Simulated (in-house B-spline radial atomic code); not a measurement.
# Mc¹¹²⁺: other nuclei and constants

Thought experiments on Mc¹¹²⁺: change the nuclear charge and the speed of light, one thing at a time, and follow the levels.

The numbers are computed with in-house B-spline radial atomic code version 1 (Dirac-Hartree-Fock, average of configuration, Fermi nucleus, basis-set limit), except any that are marked as measured or tabulated.

## 1. The atom as given

| Item | Value |
| --- | --- |
| element | moscovium (Z = 115) |
| charge | +112 |
| electrons | 3 |
| configuration | [He] 2s1 |
| Hamiltonian | Dirac-Coulomb |
| nucleus | Fermi, rms radius 6.104 fm |

Outer shells as boxes (Hund's rule):

[He] 2s1
```
[He] core
2s [↑ ]
```

The boxes draw the filling by Hund's rule, which heavy ions in jj coupling don't follow; these runs average over all states of the configuration.

Input settings:

```ini
Z = 115
electrons = 3.0
configuration = [He] 2s1
hamiltonian = dirac
method = hf
spin_polarised = False
nucleus = fermi
rms_radius = 6.103572572549927
mass_number = 290
atomic_mass = 290.196235
speed_of_light = 137.035999084
```

The reference is known from an earlier run: -19033.906142 hartree (electron-nucleus part -52407.0574, recoil term 0.03598123) in all. Up to eight levels, counted from the top:

| orbital | occupation | energy (eV) | <r> (bohr) |
| --- | --- | --- | --- |
| 1s1/2 | 2 | -226806.2 | 0.009270 |
| 2s1/2 | 1 | -59515.4 | 0.03690 |

## 2. Speed of light × 1.02

Settings: those of step 1 with these lines changed.

```diff
@@ -10,2 +10,2 @@
 atomic_mass = 290.196235
-speed_of_light = 137.035999084
+speed_of_light = 139.77671906568
```

Results of the run (chosen fields of its result record, rounded):

```text
{
  "status": "converged",
  "iterations": 6,
  "energy [hartree]": {"total": -18762.5103125, "kinetic": 31654.9844948, "nuclear": -50589.9875259, "coulomb": 282.532182764, "exact_exchange": -110.039464114},
  "orbitals [hartree, bohr; first row names the columns]": [
    ["name", "occ", "eps", "<r>"],
    ["1s1/2", 2.0, -8220.3215393, 0.009461],
    ["2s1/2", 1.0, -2149.3745152, 0.037648]
  ],
  "sum_r [bohr^k]": {"-1": 440.7401, "1": 0.05657044, "2": 0.002009532},
  "energy_minus_base [hartree]": 271.39583
}
```

Run time: 0.06 s. Hardware: 1 thread, shared host.

energy_minus_base is the energy less that of the reference run.

## 3. Speed of light × 0.98

Settings: those of step 2 with these lines changed.

```diff
@@ -10,2 +10,2 @@
 atomic_mass = 290.196235
-speed_of_light = 139.77671906568
+speed_of_light = 134.29527910232
```

Main fields:

```text
{
  "status": "converged",
  "iterations": 6,
  "energy [hartree]": {"total": -19339.2769594, "kinetic": 34992.3839955, "nuclear": -54513.4171711, "coulomb": 298.021769327, "exact_exchange": -116.265553085},
  "orbitals [hartree, bohr; first row names the columns]": [
    ["name", "occ", "eps", "<r>"],
    ["1s1/2", 2.0, -8463.858699, 0.0090627],
    ["2s1/2", 1.0, -2229.8033452, 0.036087]
  ],
  "sum_r [bohr^k]": {"-1": 475.1778, "1": 0.05421193, "2": 0.001861117},
  "energy_minus_base [hartree]": -305.370817
}
```

Run time: 0.06 s. Hardware: 1 thread, shared host.

## 4. Speed of light × 1.5

Settings: those of step 3 with these lines changed.

```diff
@@ -10,2 +10,2 @@
 atomic_mass = 290.196235
-speed_of_light = 134.29527910232
+speed_of_light = 205.553998626
```

Main fields:

```text
{
  "status": "converged",
  "iterations": 6,
  "energy [hartree]": {"total": -16159.1884449, "kinetic": 19491.137792, "nuclear": -35785.0643467, "coulomb": 220.094422389, "exact_exchange": -85.3563126612},
  "orbitals [hartree, bohr; first row names the columns]": [
    ["name", "occ", "eps", "<r>"],
    ["1s1/2", 2.0, -7115.3267815, 0.011618],
    ["2s1/2", 1.0, -1793.7967722, 0.046429]
  ],
  "sum_r [bohr^k]": {"-1": 311.2937, "1": 0.06966392, "2": 0.002937569},
  "energy_minus_base [hartree]": 2874.7177
}
```

Wall time 0.06 s (1 thread, shared host).

## 5. Speed of light × 100

Settings: those of step 4 with these lines changed.

```diff
@@ -10,2 +10,2 @@
 atomic_mass = 290.196235
-speed_of_light = 205.553998626
+speed_of_light = 13703.5999084
```

Main fields:

```text
{
  "status": "converged",
  "iterations": 5,
  "energy [hartree]": {"total": -14757.922775, "kinetic": 14752.1248469, "nuclear": -29626.9397761, "coulomb": 190.991433399, "exact_exchange": -74.0992791789},
  "orbitals [hartree, bohr; first row names the columns]": [
    ["name", "occ", "eps", "<r>"],
    ["1s1/2", 2.0, -6516.7787984, 0.013091],
    ["2s1/2", 1.0, -1607.4730239, 0.052748]
  ],
  "sum_r [bohr^k]": {"-1": 257.6532, "1": 0.07893082, "2": 0.00370303},
  "energy_minus_base [hartree]": 4275.98337
}
```

Run time: 0.05 s. Hardware: 1 thread, shared host.

## 6. Nuclear charge +0.1

Settings: those of step 5 with these lines changed.

```diff
@@ -1,2 +1,2 @@
-Z = 115
+Z = 115.1
 electrons = 3.0
@@ -10,2 +10,2 @@
 atomic_mass = 290.196235
-speed_of_light = 13703.5999084
+speed_of_light = 137.035999084
```

Main fields:

```text
{
  "status": "converged",
  "iterations": 6,
  "energy [hartree]": {"total": -19079.5335622, "kinetic": 33325.0812528, "nuclear": -52581.7778517, "coulomb": 290.327858772, "exact_exchange": -113.164822074},
  "orbitals [hartree, bohr; first row names the columns]": [
    ["name", "occ", "eps", "<r>"],
    ["1s1/2", 2.0, -8354.8114372, 0.0092539],
    ["2s1/2", 1.0, -2192.747651, 0.036833]
  ],
  "sum_r [bohr^k]": {"-1": 457.813, "1": 0.05534053, "2": 0.001931086},
  "energy_minus_base [hartree]": -45.6274202
}
```

Run time: 0.06 s. Hardware: 1 thread, shared host.

## 7. Nuclear charge +0.5

Settings: those of step 6 with these lines changed.

```diff
@@ -1,2 +1,2 @@
-Z = 115.1
+Z = 115.5
 electrons = 3.0
```

Main fields:

```text
{
  "status": "converged",
  "iterations": 6,
  "energy [hartree]": {"total": -19263.1720159, "kinetic": 33846.3233145, "nuclear": -53288.0845366, "coulomb": 292.690109675, "exact_exchange": -114.100903559},
  "orbitals [hartree, bohr; first row names the columns]": [
    ["name", "occ", "eps", "<r>"],
    ["1s1/2", 2.0, -8434.6481076, 0.0091875],
    ["2s1/2", 1.0, -2215.2865945, 0.036569]
  ],
  "sum_r [bohr^k]": {"-1": 462.3815, "1": 0.05494393, "2": 0.001904867},
  "energy_minus_base [hartree]": -229.265874
}
```

Wall time 0.05 s (1 thread, shared host).

## 8. The shifts

All values are changes from the reference run; energy changes under 5e-04 eV count as noise.

| change | Δ total energy (eV) | Δ 1s1/2 level (eV) | Δ 2s1/2 level (eV) |
| --- | --- | --- | --- |
| speed of light × 1.02 | +7385 | +3120 | +1028 |
| speed of light × 0.98 | -8310 | -3507 | -1161 |
| speed of light × 1.5 | +7.823e+04 | +3.319e+04 | +1.07e+04 |
| speed of light × 100 | +1.164e+05 | +4.948e+04 | +1.577e+04 |
| nuclear charge +0.1 | -1242 | -539.8 | -152.3 |
| nuclear charge +0.5 | -6239 | -2712 | -765.6 |

What this shows: The largest shift, +1.164e+05 eV, belongs to the run "speed of light × 100". With the speed of light a hundred times larger relativity all but vanishes, so that run measures the relativistic lowering of the energy: 116355 eV. Adding 0.1 to the nuclear charge changes the energy by -45.627 hartree; 0.1 times the Hellmann-Feynman slope (electron-nucleus energy over Z) gives -45.571 hartree to first order.
